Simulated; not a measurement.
# MoRu3: the cost of one run

Method: DFT PBE, scalar-relativistic, plane waves, PAW.

**1. The structure to begin with**

It takes space group P6/mmm (No. 191, hexagonal). The conventional cell has a = 3.853 Å, b = 3.853 Å, c = 4.307 Å, α = 90.00°, β = 90.00°, γ = 120.00°. Mo (site symmetry 6/mmm) is surrounded by 8 Ru at 2.15 to 2.22 Å. Ru (site symmetry -6m2) is surrounded by 3 Ru at 2.22 Å and 3 Mo at 2.22 Å. Ru (site symmetry 6/mmm) has 2 Mo at 2.15 Å as nearest neighbours.

Coordinates:

```
Mo Ru
1.0
     3.85329    0.00000    0.00000
    -1.92664    3.33704    0.00000
     0.00000    0.00000    4.30676
Mo Ru
1 3
Direct
  0.00000 0.00000 0.00000
  0.66667 0.33333 0.00000
  0.33333 0.66667 0.00000
  0.00000 0.00000 0.50000
```

Recipe of the guess: random cell by space group and Wyckoff sites (P6/mmm, No. 191). The dimensions are guesses.

**2. A first look at the guess**

Contents of input.yaml:

```yaml
crystal:
  lattice:
    - [3.85328757, 0.0, 0.0]
    - [-1.92664378, 3.33704492, 0.0]
    - [0.0, 0.0, 4.30676066]
  atoms:
    - { symbol: Mo, position: [0.0, 0.0, 0.0] }
    - { symbol: Ru, position: [0.66666667, 0.33333333, 0.0] }
    - { symbol: Ru, position: [0.33333333, 0.66666667, 0.0] }
    - { symbol: Ru, position: [0.0, 0.0, 0.5] }
basis:
  ecutwfc: 420
kpoints:
  mp_grid: { grid: [6, 6, 4] }
hamiltonian:
  xc: pbe
scf:
  occupations: { method: gaussian, width: 0.1 }
  lower_state_search: "off"
output:
  forces: true
  stress: true
  eigenvalues: true
```

Launch:

```
$ dft run input.yaml --threads 1 --pin off --max-ram 2560MiB --backend cpu --events-out ev --progress --plain --runs-dir out
```

What time and memory should one allow on 1 thread of Arm Neoverse V2, shared host?

About 2.7 s, with a peak of 0.33 GiB.
